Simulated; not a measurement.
# Nb3Te8Mo: further runs on a relaxed guess, part 3 of 3

Aim: for this structure of Nb3Te8Mo, see whether it has a gap, which orbitals make up the states near it and how charge is shared, tighten the relaxation and test it by its phonons.

DFT PBE, scalar-relativistic, plane waves, PAW. The steps go on from the part before.

## 6. Phonon dispersion

Contents of input.yaml:

```yaml
crystal:
  lattice:
    - [3.6395423962, 0.0, 0.0]
    - [-1.8197711981, 3.1519361733, 0.0]
    - [0.0, 0.0, 30.1291228071]
  atoms:
    - { symbol: Nb, position: [0.0, 0.0, 0.7496197965] }
    - { symbol: Nb, position: [0.0, 0.0, 0.2503802035] }
    - { symbol: Nb, position: [0.0, 0.0, 0.5] }
    - { symbol: Te, position: [0.6666666667, 0.3333333333, 0.9402978592] }
    - { symbol: Te, position: [0.6666666667, 0.3333333333, 0.1883235211] }
    - { symbol: Te, position: [0.6666666667, 0.3333333333, 0.4380078077] }
    - { symbol: Te, position: [0.6666666667, 0.3333333333, 0.6876740118] }
    - { symbol: Te, position: [0.3333333333, 0.6666666667, 0.8116764789] }
    - { symbol: Te, position: [0.3333333333, 0.6666666667, 0.0597021408] }
    - { symbol: Te, position: [0.3333333333, 0.6666666667, 0.3123259882] }
    - { symbol: Te, position: [0.3333333333, 0.6666666667, 0.5619921923] }
    - { symbol: Mo, position: [0.0, 0.0, 0.0] }
basis:
  ecutwfc: 420
kpoints:
  mp_grid: { grid: [12, 12, 2] }
hamiltonian:
  xc: pbe
scf:
  occupations: { method: fermi_dirac, width: 0.15 }
output:
  eigenvalues: true
phonons:
  method: dfpt
  qmesh: [2, 2, 1]
  temperatures: { t_max: 1000, t_step: 100 }
  qpath:
    path:
      - [[0.0, 0.0, 0.0], [0.5, 0.0, 0.0], [0.33333333, 0.33333333, 0.0], [0.0, 0.0, 0.0], [0.0, 0.0, 0.5], [0.5, 0.0, 0.5], [0.33333333, 0.33333333, 0.5], [0.0, 0.0, 0.5]]
      - [[0.5, 0.0, 0.5], [0.5, 0.0, 0.0]]
      - [[0.33333333, 0.33333333, 0.5], [0.33333333, 0.33333333, 0.0]]
    npoints: 8
```

On the command line:

```console
$ dft run input.yaml --threads 4 --pin off --max-ram 8192MiB --backend cpu --events-out ev --progress --plain --runs-dir out
```

Output:

```text
Warning: RAYON_NUM_THREADS=4 ignored (pool sized by the plan → 4); use --threads N
band count auto-derived: 112 (N_el = 181.0; filled up to band 91; 109 by the electrons, moments and atoms)
Engine: dft, aarch64-unknown-linux-gnu
Pseudopotentials: kind: paw
Pseudopotential: Nb, paw, valence charge 13, recommended cutoff 420 eV (normal), Nb.paw
Pseudopotential: Te, paw, valence charge 16, recommended cutoff 420 eV (normal), Te.paw
Pseudopotential: Mo, paw, valence charge 14, recommended cutoff 420 eV (normal), Mo.paw
Functional definition: PBE
  parameter kappa = 0.804
  parameter beta = 0.06672455060314922
  exchange = pbe_x(kappa = kappa, mu = beta*pi^2/3)
  correlation = pbe_c(beta = beta)
Crystal: 12 atoms, lattice volume = 345.629 Å³
Basis set: ecut = 420 eV, 6641 PW (Γ), exchange–correlation on 50×50×432 points (8 copies of the dense FFT grid, shifted against one another)
Bands: 112, of which v1, the nominal top of the filled ones, is band 91 counted from 1 (90 counted from 0)
Symmetry: 12 space group operations
k-points: 38 of 288
Non-local potential: Nb, projectors of the file, l = 0: 3, l = 1: 2, l = 2: 2, l = 3: 1
Non-local potential: Te, projectors of the file, l = 0: 2, l = 1: 2, l = 2: 2, l = 3: 2
Non-local potential: Mo, projectors of the file, l = 0: 3, l = 1: 2, l = 2: 2, l = 3: 1
PAW form: soft (Blöchl's): semilocal exchange-correlation on the pseudo side does not see the compensation charge
PAW one-centre angular grid: Nb, 590 points (default); XC on 64 Gauss nodes
PAW one-centre angular grid: Te, 590 points (default); XC on 64 Gauss nodes
PAW one-centre angular grid: Mo, 590 points (default); XC on 64 Gauss nodes
Initial density: superposition of atomic densities (neutral atoms: chi_scale 0, normalization atom), corrected by the library's trained network
Initial wavefunctions: pseudopotential atomic-orbital guess
Functional: x = pbe(κ = 0.804, μ = 0.2195149727645171), c = pbe(β = 0.06672455060314922)
SCF iter   1: F=—  HF=-74456.868748 eV  |F-HF|=—  |Δ(HF+E_count)|=         —  Δρ=3.31e-3  dr2=1.36e-1  ethr=1.77e-3  ⟨swp⟩=7.0  Hψ=16053  notcnv=0
preconditioner: auto → LDOS  [metal: Δε(μ)=0.028 eV  Ē_g=7.246 eV  σ=0.150 eV  W_gap=0.05  n_scr=100 (ndim 8)  ℏωp=16.6 eV  f_vac=0.075  D(μ)=7.78/eV (n_scr^D=36)  β→1.0]
SCF iter   2: F=—  HF=-74456.866334 eV  |F-HF|=—  |Δ(HF+E_count)|=   2.41e-3  Δρ=1.16e-3  dr2=8.78e-3  ethr=7.49e-5  ⟨swp⟩=2.1  Hψ=5800  notcnv=0
SCF iter   3: F=—  HF=-74456.865761 eV  |F-HF|=—  |Δ(HF+E_count)|=   5.72e-4  Δρ=4.79e-4  dr2=3.17e-3  ethr=4.85e-6  ⟨swp⟩=2.0  Hψ=7390  notcnv=0
SCF iter   4: F=—  HF=-74456.865554 eV  |F-HF|=—  |Δ(HF+E_count)|=   2.07e-4  Δρ=1.65e-4  dr2=2.38e-4  ethr=1.75e-6  ⟨swp⟩=1.8  Hψ=4344  notcnv=0
SCF iter   5: F=—  HF=-74456.865525 eV  |F-HF|=—  |Δ(HF+E_count)|=   2.90e-5  Δρ=3.66e-5  dr2=1.06e-5  ethr=1.31e-7  ⟨swp⟩=2.0  Hψ=4697  notcnv=0
SCF iter   6: F=—  HF=-74456.865725 eV  |F-HF|=—  |Δ(HF+E_count)|=   2.00e-4  Δρ=1.02e-5  dr2=4.98e-7  ethr=5.87e-9  ⟨swp⟩=2.0  Hψ=7636  notcnv=0
SCF iter   7: F=—  HF=-74456.865725 eV  |F-HF|=—  |Δ(HF+E_count)|=   1.28e-8  Δρ=3.04e-6  dr2=4.75e-8  ethr=2.75e-10  ⟨swp⟩=2.0  Hψ=7769  notcnv=0
SCF iter   8: F=—  HF=-74456.865725 eV  |F-HF|=—  |Δ(HF+E_count)|=   2.79e-9  Δρ=6.61e-7  dr2=2.06e-9  ethr=2.62e-11  ⟨swp⟩=2.0  Hψ=5955  notcnv=0
SCF iter   9: F=—  HF=-74456.865725 eV  |F-HF|=—  |Δ(HF+E_count)|=  1.75e-10  Δρ=2.10e-7  dr2=2.35e-10  ethr=1.14e-12  ⟨swp⟩=2.0  Hψ=6622  notcnv=0
SCF iter  10: F=—  HF=-74456.865725 eV  |F-HF|=—  |Δ(HF+E_count)|=  1.46e-11  Δρ=7.28e-8  dr2=2.34e-11  ethr=1.00e-12  ⟨swp⟩=1.0  Hψ=4256  notcnv=0
SCF iter  11: F=-74456.865725 eV  HF=-74456.865725 eV  |F-HF|=2.91e-11  |Δ(HF+E_count)|=    0.00e0  Δρ=1.79e-8  dr2=1.08e-12  ethr=1.00e-12  ⟨swp⟩=7.6  Hψ=18933  notcnv=0
SCF 1 converged in 11 iterations: F = -74456.865725 eV  dr2 = 1.08e-12
phonons: the bands overlap, so this run is a metal and interpolates without the dipole-dipole term. If the crystal is really an insulator or semiconductor, its LO-TO splitting is missing
NSCF: frozen V_eff on 38 k-points
NSCF: frozen V_eff on 86 k-points
DFPT response loops at q = (0, 0, 0) (fractional): preconditioner auto → Kerker (q_TF=auto, 2.449 Å⁻¹) (partly filled bands, converged f_vac=0.078); β = 1.00, the filter's whole step (`scf.mixing.beta` (0.50) is not read by the response loops under this deck's `scf.mixing.preconditioner`; to damp them name `kerker` or `kerker_dos`, under which they read `scf.mixing.beta`, and type it under 1.00, their step now; both keys bind the ground state too); Broyden in place of MSR1
the response loops of the zone centre start from zero, take more passes and end by a threshold: the memory limit or budget leaves too little room for the subspace of the ground state's own states beside the solves, or none could be made (phonons.method)
```

Wall time 48 min (4 threads of Arm Neoverse V1, shared host).

Time ran out before the run ended; nothing from it is used below.

## 7. Zone-centre modes

Edit input.yaml of step 6 so:

```diff
@@ -30,9 +30 @@
   method: dfpt
-  qmesh: [2, 2, 1]
-  temperatures: { t_max: 1000, t_step: 100 }
-  qpath:
-    path:
-      - [[0.0, 0.0, 0.0], [0.5, 0.0, 0.0], [0.33333333, 0.33333333, 0.0], [0.0, 0.0, 0.0], [0.0, 0.0, 0.5], [0.5, 0.0, 0.5], [0.33333333, 0.33333333, 0.5], [0.0, 0.0, 0.5]]
-      - [[0.5, 0.0, 0.5], [0.5, 0.0, 0.0]]
-      - [[0.33333333, 0.33333333, 0.5], [0.33333333, 0.33333333, 0.0]]
-    npoints: 8
```

On the command line:

```console
$ dft run input.yaml --threads 4 --pin off --max-ram 8192MiB --backend cpu --events-out ev --progress --plain --runs-dir out
```

Output:

```text
Warning: RAYON_NUM_THREADS=4 ignored (pool sized by the plan → 4); use --threads N
band count auto-derived: 112 (N_el = 181.0; filled up to band 91; 109 by the electrons, moments and atoms)
Engine: dft, aarch64-unknown-linux-gnu
Pseudopotentials: kind: paw
Pseudopotential: Nb, paw, valence charge 13, recommended cutoff 420 eV (normal), Nb.paw
Pseudopotential: Te, paw, valence charge 16, recommended cutoff 420 eV (normal), Te.paw
Pseudopotential: Mo, paw, valence charge 14, recommended cutoff 420 eV (normal), Mo.paw
Functional definition: PBE
  parameter kappa = 0.804
  parameter beta = 0.06672455060314922
  exchange = pbe_x(kappa = kappa, mu = beta*pi^2/3)
  correlation = pbe_c(beta = beta)
Crystal: 12 atoms, lattice volume = 345.629 Å³
Basis set: ecut = 420 eV, 6641 PW (Γ), exchange–correlation on 50×50×432 points (8 copies of the dense FFT grid, shifted against one another)
Bands: 112, of which v1, the nominal top of the filled ones, is band 91 counted from 1 (90 counted from 0)
Symmetry: 12 space group operations
k-points: 86 of 288 (irreducible under 2 space group operations, time reversal used)
Non-local potential: Nb, projectors of the file, l = 0: 3, l = 1: 2, l = 2: 2, l = 3: 1
Non-local potential: Te, projectors of the file, l = 0: 2, l = 1: 2, l = 2: 2, l = 3: 2
Non-local potential: Mo, projectors of the file, l = 0: 3, l = 1: 2, l = 2: 2, l = 3: 1
PAW form: soft (Blöchl's): semilocal exchange-correlation on the pseudo side does not see the compensation charge
PAW one-centre angular grid: Nb, 590 points (default); XC on 64 Gauss nodes
PAW one-centre angular grid: Te, 590 points (default); XC on 64 Gauss nodes
PAW one-centre angular grid: Mo, 590 points (default); XC on 64 Gauss nodes
Initial density: superposition of atomic densities (neutral atoms: chi_scale 0, normalization atom), corrected by the library's trained network
Initial wavefunctions: pseudopotential atomic-orbital guess
Functional: x = pbe(κ = 0.804, μ = 0.2195149727645171), c = pbe(β = 0.06672455060314922)
SCF iter   1: F=—  HF=-74456.868744 eV  |F-HF|=—  |Δ(HF+E_count)|=         —  Δρ=3.31e-3  dr2=1.36e-1  ethr=1.77e-3  ⟨swp⟩=7.0  Hψ=36355  notcnv=0
preconditioner: auto → LDOS  [metal: Δε(μ)=0.028 eV  Ē_g=7.246 eV  σ=0.150 eV  W_gap=0.05  n_scr=100 (ndim 8)  ℏωp=16.6 eV  f_vac=0.075  D(μ)=7.78/eV (n_scr^D=36)  β→1.0]
SCF iter   2: F=—  HF=-74456.866337 eV  |F-HF|=—  |Δ(HF+E_count)|=   2.41e-3  Δρ=1.16e-3  dr2=8.79e-3  ethr=7.49e-5  ⟨swp⟩=2.2  Hψ=13288  notcnv=0
SCF iter   3: F=—  HF=-74456.865767 eV  |F-HF|=—  |Δ(HF+E_count)|=   5.70e-4  Δρ=4.79e-4  dr2=3.18e-3  ethr=4.86e-6  ⟨swp⟩=2.0  Hψ=16745  notcnv=0
SCF iter   4: F=—  HF=-74456.865549 eV  |F-HF|=—  |Δ(HF+E_count)|=   2.18e-4  Δρ=1.66e-4  dr2=2.39e-4  ethr=1.75e-6  ⟨swp⟩=1.8  Hψ=9792  notcnv=0
SCF iter   5: F=—  HF=-74456.865521 eV  |F-HF|=—  |Δ(HF+E_count)|=   2.84e-5  Δρ=3.67e-5  dr2=1.06e-5  ethr=1.32e-7  ⟨swp⟩=2.0  Hψ=10737  notcnv=0
SCF iter   6: F=—  HF=-74456.865725 eV  |F-HF|=—  |Δ(HF+E_count)|=   2.04e-4  Δρ=1.03e-5  dr2=5.06e-7  ethr=5.86e-9  ⟨swp⟩=2.0  Hψ=17273  notcnv=0
SCF iter   7: F=—  HF=-74456.865725 eV  |F-HF|=—  |Δ(HF+E_count)|=   1.08e-8  Δρ=3.06e-6  dr2=4.78e-8  ethr=2.80e-10  ⟨swp⟩=2.0  Hψ=17557  notcnv=0
SCF iter   8: F=—  HF=-74456.865725 eV  |F-HF|=—  |Δ(HF+E_count)|=   2.87e-9  Δρ=6.59e-7  dr2=2.01e-9  ethr=2.64e-11  ⟨swp⟩=2.0  Hψ=13530  notcnv=0
SCF iter   9: F=—  HF=-74456.865725 eV  |F-HF|=—  |Δ(HF+E_count)|=  1.31e-10  Δρ=2.11e-7  dr2=2.39e-10  ethr=1.11e-12  ⟨swp⟩=2.0  Hψ=14960  notcnv=0
SCF iter  10: F=—  HF=-74456.865725 eV  |F-HF|=—  |Δ(HF+E_count)|=    0.00e0  Δρ=7.29e-8  dr2=2.35e-11  ethr=1.00e-12  ⟨swp⟩=1.0  Hψ=9632  notcnv=0
SCF iter  11: F=-74456.865725 eV  HF=-74456.865725 eV  |F-HF|=1.46e-11  |Δ(HF+E_count)|=    0.00e0  Δρ=1.78e-8  dr2=1.05e-12  ethr=1.00e-12  ⟨swp⟩=7.6  Hψ=42985  notcnv=0
SCF 1 converged in 11 iterations: F = -74456.865725 eV  dr2 = 1.05e-12
DFPT response loops at Γ: preconditioner auto → Kerker (q_TF=auto, 2.449 Å⁻¹) (partly filled bands, converged f_vac=0.078); β = 1.00, the filter's whole step (`scf.mixing.beta` (0.50) is not read by the response loops under this deck's `scf.mixing.preconditioner`; to damp them name `kerker` or `kerker_dos`, under which they read `scf.mixing.beta`, and type it under 1.00, their step now; both keys bind the ground state too); Broyden in place of MSR1
the run's response loops start from zero, take more passes and end by a threshold: the memory limit or budget leaves too little room for the subspace of the ground state's own states beside the solves, or none could be made (phonons.method)
```

Wall time 16 min (4 threads of Arm Neoverse V1, shared host).

The run hit its time limit, so its numbers aren't used.

## 8. Outcome

What follows sums up all 3 parts.

```
                 quantity                 value
                      gap          none (metal)
states at the Fermi level  9.68 per eV per cell
```

In words: There is no gap at this level. Of the projected weight within 0.25 eV of the Fermi level, the largest part is Nb 4d (56 %) and Te 5p (32 %). These runs have no spin-orbit coupling; with Te it would split and shift bands. Layers here are held mostly by dispersion, which this level lacks, so their spacing and the stiffness across them are unreliable there.
